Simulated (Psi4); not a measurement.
**B3LYP/6-31G(d) (Cartesian functions) run of CH6GeO (SMILES C[O][GeH3])**

Aim: the vertical singlet–triplet gap of CH6GeO at B3LYP/6-31G* (Cartesian functions), from 2 runs. 

The results are computed with Psi4 1.11.

1 further run of the same task is left out (set aside as unsound or not needed).

**1. The system as given**

CH6GeO has 9 atoms, charge 0, and is taken as a singlet. As SMILES, `C[O][GeH3]`. The coordinates come from a PBE0-D4/def2-TZVP relaxation.

Bond lengths: C1–O2 1.406 Å, O2–Ge3 1.779 Å, C1–H4 1.093 Å, C1–H5 1.099 Å, C1–H6 1.099 Å, Ge3–H7 1.542 Å, Ge3–H8 1.531 Å, Ge3–H9 1.542 Å. Some angles: C1–O2–Ge3 117.8°, O2–C1–H4 108.1°, O2–C1–H5 112.2°, O2–C1–H6 112.2°, O2–Ge3–H7 108.9°, O2–Ge3–H8 104.9°, O2–Ge3–H9 108.9°, H4–C1–H5 108.0°, H4–C1–H6 108.0°, H5–C1–H6 108.1°.

**2. The energy at B3LYP/6-31G(d) (Cartesian functions)**

The input, calc.inp:

```
memory 1.6 GB

molecule {
  0 1
  C     -0.461600     0.939500    -0.879600
  O     -0.657300    -0.383600    -0.447300
  Ge     0.409500    -1.004400     0.834300
  H     -1.194400     1.152600    -1.661500
  H      0.540900     1.094500    -1.301500
  H     -0.607700     1.666800    -0.069200
  H      1.870200    -0.939000     0.345100
  H     -0.054100    -2.444000     1.070300
  H      0.242900    -0.128600     2.092200
  symmetry c1
  no_reorient
  no_com
}

set basis 6-31G*
set puream false
set e_convergence 1e-09
set d_convergence 1e-08
set scf_type pk
set dft_radial_points 99
set dft_spherical_points 590

e, wfn = energy("b3lyp", return_wfn=True)
oeprop(wfn, "MULLIKEN_CHARGES", "DIPOLE", "LOWDIN_CHARGES", title="B3LYP")
```

The run is started by

```
$ psi4 -n 1 calc.inp calc.out
```

calc.out:

```text
[...]
  Running in c1 symmetry.
[...]
  Nuclear repulsion =  205.435326497741102
[...]
  Multiplicity = 1
[...]
  Nalpha       = 26
  Nbeta        = 26
[...]
    Number of basis functions: 77
[...]
   @RKS iter   1: -2192.05750417580066   -1.90263e+00   3.81851e-02 DIIS/ADIIS
[...]
   @RKS iter  11: -2193.69488283695910   -7.73070e-12   5.24355e-09 DIIS
[...]
    Orbital Energies [Eh]
    ---------------------
    Doubly Occupied:
       1A   -398.764406     2A    -49.821181     3A    -44.345788
       4A    -44.345538     5A    -44.345454     6A    -19.137913
       7A    -10.226432     8A     -6.247458     9A     -4.419232
      10A     -4.417542    11A     -4.417211    12A     -1.227462
      13A     -1.221827    14A     -1.221645    15A     -1.219083
      16A     -1.218955    17A     -0.988626    18A     -0.673808
      19A     -0.559724    20A     -0.444668    21A     -0.443410
      22A     -0.431492    23A     -0.351500    24A     -0.347423
      25A     -0.297596    26A     -0.265682
[...]
  @RKS Final Energy: -2193.69488283695910
   => Energetics <=
    Nuclear Repulsion Energy =            205.4353264977411015
    One-Electron Energy =               -3461.3433848225695328
    Two-Electron Energy =                1138.9519860220882492
    DFT Exchange-Correlation Energy =     -76.7388105342188567
    Empirical Dispersion Energy =           0.0000000000000000
    VV10 Nonlocal Energy =                  0.0000000000000000
    Total Energy =                      -2193.6948828369586408
[...]
 Multipole Moments:
 ------------------------------------------------------------------------------------
     Multipole            Electronic (a.u.)      Nuclear  (a.u.)        Total (a.u.)
 ------------------------------------------------------------------------------------
 L = 1.  Multiply by 2.5417464519 to convert [e a0] to [Debye]
 Dipole X            :        -10.7413060           11.0998733            0.3585673
 Dipole Y            :         55.3866156          -55.1238780            0.2627376
 Dipole Z            :        -34.4023056           34.6141134            0.2118079
 Magnitude           :                                                    0.4924065
[...]
  Mulliken Charges: (a.u.)
   Center  Symbol    Alpha    Beta     Spin     Total
       1     C     3.09238  3.09238  0.00000 -0.18476
       2     O     4.27156  4.27156  0.00000 -0.54311
       3    GE    15.87678 15.87678  0.00000  0.24644
       4     H     0.42270  0.42270  0.00000  0.15461
       5     H     0.43104  0.43104  0.00000  0.13792
       6     H     0.43104  0.43104  0.00000  0.13792
       7     H     0.49509  0.49509  0.00000  0.00981
       8     H     0.48432  0.48432  0.00000  0.03136
       9     H     0.49509  0.49509  0.00000  0.00983
   Total alpha = 26.00000, Total beta = 26.00000, Total charge =  0.00000
[...]
```

It took 26 s on 1 thread of Intel Xeon Platinum 8259CL at 2.50GHz (Skylake/Cascade Lake), shared host; peak memory 1.2 GiB.

**3. The triplet, same level**

The input, ch6geo.xyz:

```xyz
9
CH6GeO
C     -0.461600     0.939500    -0.879600
O     -0.657300    -0.383600    -0.447300
Ge     0.409500    -1.004400     0.834300
H     -1.194400     1.152600    -1.661500
H      0.540900     1.094500    -1.301500
H     -0.607700     1.666800    -0.069200
H      1.870200    -0.939000     0.345100
H     -0.054100    -2.444000     1.070300
H      0.242900    -0.128600     2.092200
```

The input, ch6geo.py:

```python
import psi4

psi4.set_memory(1600000000)
psi4.set_num_threads(1)
psi4.set_output_file('output.dat', False)

with open('ch6geo.xyz') as f:
    atoms = ''.join(f.readlines()[2:])
m = psi4.geometry('0 3\n' + atoms + 'symmetry c1')

psi4.set_options({
    'reference': 'uks',
    'puream': False,
    'e_convergence': 1e-09,
    'd_convergence': 1e-08,
    'scf_type': 'pk',
    'dft_radial_points': 99,
    'dft_spherical_points': 590,
    'maxiter': 100,
})

E, wfn = psi4.energy("b3lyp/6-31G*", molecule=m, return_wfn=True)
psi4.oeprop(wfn, "WIBERG_LOWDIN_INDICES", "QUADRUPOLE", "MAYER_INDICES")
print(f'total energy {E:.8f} hartree = {E * 27.211386:.5f} eV')
```

The run is started by

```
$ python ch6geo.py
```

output.dat:

```text
[...]
  Running in c1 symmetry.
[...]
  Nuclear repulsion =  205.435326497741073
[...]
  Multiplicity = 3
[...]
  Nalpha       = 27
  Nbeta        = 25
[...]
    Number of basis functions: 77
[...]
   @UKS iter   1: -2191.70706721314946   -1.55219e+00   3.87750e-02 DIIS/ADIIS
[...]
   @UKS iter  16: -2193.47085480788928   -3.18323e-12   7.98443e-09 DIIS
[...]
   @S^2 Observed:                2.004888489E+00
[...]
    Orbital Energies [Eh]
    ---------------------
    Alpha Occupied:
       1A   -398.748583     2A    -49.806624     3A    -44.331554
       4A    -44.331013     5A    -44.330247     6A    -19.273174
       7A    -10.274279     8A     -6.233315     9A     -4.406076
      10A     -4.403683    11A     -4.401782    12A     -1.220647
      13A     -1.209202    14A     -1.206958    15A     -1.204987
      16A     -1.204656    17A     -1.105608    18A     -0.737480
      19A     -0.596738    20A     -0.535407    21A     -0.508269
      22A     -0.486083    23A     -0.404768    24A     -0.382298
      25A     -0.346634    26A     -0.337260    27A     -0.061064
    Alpha Virtual:
[...]
  @UKS Final Energy: -2193.47085480788928
   => Energetics <=
    Nuclear Repulsion Energy =            205.4353264977410731
    One-Electron Energy =               -3460.3117075712189035
    Two-Electron Energy =                1138.0554323636508798
    DFT Exchange-Correlation Energy =     -76.6499060980620897
    Empirical Dispersion Energy =           0.0000000000000000
    VV10 Nonlocal Energy =                  0.0000000000000000
    Total Energy =                      -2193.4708548078888271
[...]
 Multipole Moments:
 ------------------------------------------------------------------------------------
     Multipole            Electronic (a.u.)      Nuclear  (a.u.)        Total (a.u.)
 ------------------------------------------------------------------------------------
 L = 1.  Multiply by 2.5417464519 to convert [e a0] to [Debye]
 Dipole X            :          2.2986572           -2.5729426           -0.2742855
 Dipole Y            :         -6.1424599            7.4078560            1.2653962
 Dipole Z            :          4.9932468           -5.8359365           -0.8426896
 Magnitude           :                                                    1.5448579
 L = 2.  Multiply by 1.3450342976 to convert [e a0^2] to [Debye ang]
 Quadrupole XX       :        -79.7123879           53.9983551          -25.7140329
 Quadrupole XY       :         49.6956174          -50.0195660           -0.3239485
[...]
```

On the terminal:

```text
total energy -2193.47085481 hartree = -59687.38211 eV
```

It took 55 s on 1 thread of Intel Xeon Platinum 8259CL at 2.50GHz (Skylake/Cascade Lake), shared host; peak memory 1.2 GiB.

**4. Outcome**

Level: B3LYP/6-31G* (Cartesian functions).

```
                                        quantity           value
                           singlet: total energy  -2193.69488 Eh
                          singlet: dipole moment          1.25 D
                            singlet: HOMO energy        -7.23 eV
                            singlet: LUMO energy         0.23 eV
                          singlet: HOMO–LUMO gap         7.46 eV
                           triplet: total energy  -2193.47085 Eh
                          triplet: dipole moment          3.93 D
     triplet: HOMO energy (highest over α and β)        -1.66 eV
                                   triplet: ⟨S²⟩           2.005
vertical energy of the triplet above the singlet        6.096 eV
```

What this shows: At this shape the triplet lies 6.10 eV (141 kcal/mol) above the singlet.
